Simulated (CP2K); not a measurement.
# InNH3 (SMILES [NH2][InH]) at GFN1-xTB

Aim: the vertical ionisation energy of InNH3 at GFN1-xTB, from 2 runs. 

The results are computed with CP2K 2026.2.

5 further runs of the same task are left out: 1 that didn't finish, 4 set aside as unsound or not needed. Runs told in other sessions of the task aren't counted.

**1. The system as given**

InNH3: 5 atoms, total charge 0, spin state doublet. As SMILES, `[NH2][InH]`. The shape is that of a PBE0-D4/def2-TZVP optimisation. This is one conformer, not always the lowest.

Bond lengths: N1–In2 2.036 Å, N1–H3 1.011 Å, N1–H4 1.009 Å, In2–H5 1.761 Å. Angles: N1–In2–H5 116.4°, In2–N1–H3 120.0°, In2–N1–H4 120.8°, H3–N1–H4 109.8°.

**2. A single-point energy at GFN1-xTB**

molecule.xyz reads:

```xyz
5

N     -0.299400    -0.736500     0.264700
In     0.846600     0.946400     0.296000
H     -0.846800    -0.960800    -0.554700
H      0.017600    -1.585600     0.707600
H      0.331900     2.262600    -0.755100
```

mol.inp reads:

```
&GLOBAL
  PROJECT_NAME mol
  RUN_TYPE ENERGY
  PRINT_LEVEL MEDIUM
&END

&FORCE_EVAL
  METHOD QUICKSTEP
  &DFT
    CHARGE 0
    MULTIPLICITY 2
    UKS T
    &QS
      METHOD XTB
      EPS_DEFAULT 1.0E-10
      &XTB
        GFN_TYPE 1
        CHECK_ATOMIC_CHARGES F
      &END
    &END
    &POISSON
      PERIODIC NONE
      POISSON_SOLVER ANALYTIC
    &END
    &SCF
      SCF_GUESS ATOMIC
      EPS_SCF 1.0E-06
      MAX_SCF 80
      &DIAGONALIZATION
        ALGORITHM STANDARD
      &END
      &MIXING
        METHOD DIRECT_P_MIXING
        ALPHA 0.4
      &END
    &END
    ! extra output
    &PRINT
      &MOMENTS
        PERIODIC F
        REFERENCE COM
        MAX_MOMENT 1
      &END
      &MO ON
        ENERGIES T
        OCCUPATION_NUMBERS T
        NDIGITS 6
        &EACH
          QS_SCF 0
        &END
        ADD_LAST NUMERIC
      &END
      &HIRSHFELD OFF
      &END
    &END
  &END
  &SUBSYS
    &CELL
      ABC [angstrom] 11.7 13.8 11.5
      PERIODIC NONE
    &END
    &TOPOLOGY
      COORD_FILE_NAME molecule.xyz
      COORD_FILE_FORMAT XYZ
      &CENTER_COORDINATES
      &END
    &END
  &END
&END
```

Started as:

```sh
OMP_NUM_THREADS=1 cp2k.psmp -i mol.inp -o mol.out
```

Log:

```text
CP2K| version string:                                       CP2K version 2026.2
[...]
 GLOBAL| Method name                                                        CP2K
[...]
 GLOBAL| Run type                                                         ENERGY
[...]
                             - Atoms:                                          5
[...]
                             - Spherical basis functions:                     19
[...]
 Number of electrons:                                                          6
[...]
     1 P_Mix/Diag. 0.40E+00    0.0     0.64944290        -6.1899259485 -6.19E+00
[...]
    11 DIIS/Diag.  0.42E-07    0.0     0.00000007        -6.2621439910 -8.08E-11
  *** SCF run converged in    11 steps ***
[...]
 TB_DIPOLE| Moment [Debye]          1.19332852       0.02633219       0.23315624
 TB_DIPOLE| Derivative [a.u.]       0.00000000       0.00000000       0.00000000
[...]
 ENERGY| Total FORCE_EVAL ( QS ) energy [hartree]             -6.262143991011259
[...]
```

Wall time 0.52 s (1 thread of Arm Neoverse N1, shared host); peak memory 0.15 GiB.

**3. The singlet cation at the same level**

molecule.xyz is that of step 2.

run.inp reads:

```
&GLOBAL
  PROJECT run
  RUN_TYPE ENERGY
  PRINT_LEVEL MEDIUM
&END GLOBAL

&FORCE_EVAL
  METHOD QS
  &DFT
    CHARGE 1
    &QS
      METHOD XTB
      EPS_DEFAULT 1.0E-10
      &XTB
        GFN_TYPE 1
        CHECK_ATOMIC_CHARGES F
      &END XTB
    &END QS
    &POISSON
      PERIODIC NONE
      POISSON_SOLVER ANALYTIC
    &END POISSON
    &SCF
      SCF_GUESS ATOMIC
      EPS_SCF 1.0E-06
      MAX_SCF 80
      &DIAGONALIZATION
        ALGORITHM STANDARD
      &END DIAGONALIZATION
      &MIXING
        METHOD DIRECT_P_MIXING
        ALPHA 0.4
      &END MIXING
    &END SCF
    &PRINT
      &MOMENTS
        PERIODIC F
        REFERENCE COM
        MAX_MOMENT 1
      &END MOMENTS
      &MO ON
        ENERGIES T
        OCCUPATION_NUMBERS T
        NDIGITS 6
        &EACH
          QS_SCF 0
        &END EACH
        ADD_LAST NUMERIC
      &END MO
      &HIRSHFELD OFF
      &END HIRSHFELD
    &END PRINT
  &END DFT
  &SUBSYS
    &CELL
      ABC 11.7 13.8 11.5
      PERIODIC NONE
    &END CELL
    &TOPOLOGY
      COORD_FILE_NAME molecule.xyz
      COORD_FILE_FORMAT XYZ
      &CENTER_COORDINATES
      &END CENTER_COORDINATES
    &END TOPOLOGY
  &END SUBSYS
&END FORCE_EVAL
```

Started as:

```sh
OMP_NUM_THREADS=1 cp2k.psmp -i run.inp -o run.out
```

Log:

```text
CP2K| version string:                                       CP2K version 2026.2
[...]
 GLOBAL| Method name                                                        CP2K
[...]
 GLOBAL| Run type                                                         ENERGY
[...]
                             - Atoms:                                          5
[...]
                             - Spherical basis functions:                     19
[...]
 Number of electrons:                                                         10
[...]
     1 P_Mix/Diag. 0.40E+00    0.0     1.30327603        -5.7515058150 -5.75E+00
[...]
    56 DIIS/Diag.  0.20E-08    0.0     0.00000012        -5.8459166489 -7.74E-12
  *** SCF run converged in    56 steps ***
[...]
 TB_DIPOLE| Moment [Debye]         -0.19444953       0.00655150      -1.02070328
 TB_DIPOLE| Derivative [a.u.]       0.00000000       0.00000000       0.00000000
[...]
 ENERGY| Total FORCE_EVAL ( QS ) energy [hartree]             -5.845916648910828
[...]
```

Wall time 0.56 s (1 thread of Arm Neoverse N1, shared host); peak memory 0.15 GiB.

**4. What came out**

At GFN1-xTB:

```
                                                quantity         value
                             doublet InNH3: total energy   -6.26214 Eh
doublet InNH3: dipole moment (from atomic charges alone)        1.22 D
       doublet InNH3: HOMO energy (highest over α and β)      -8.35 eV
                        doublet InNH3: dispersion energy  -2.29 kJ/mol
                            singlet cation: total energy   -5.84592 Eh
                             singlet cation: HOMO energy     -16.17 eV
                       singlet cation: dispersion energy  -2.29 kJ/mol
      vertical ionisation energy (to the singlet cation)     11.326 eV
```

The vertical ionisation energy comes to 11.33 eV (1093 kJ/mol). Only the singlet of the ionised species was computed; a triplet could lie lower. No empirical shift is applied, and without it xTB methods put this difference several eV too high. The dipole (doublet InNH3) comes from point charges on the atoms alone, without atomic dipoles, so it is partial.
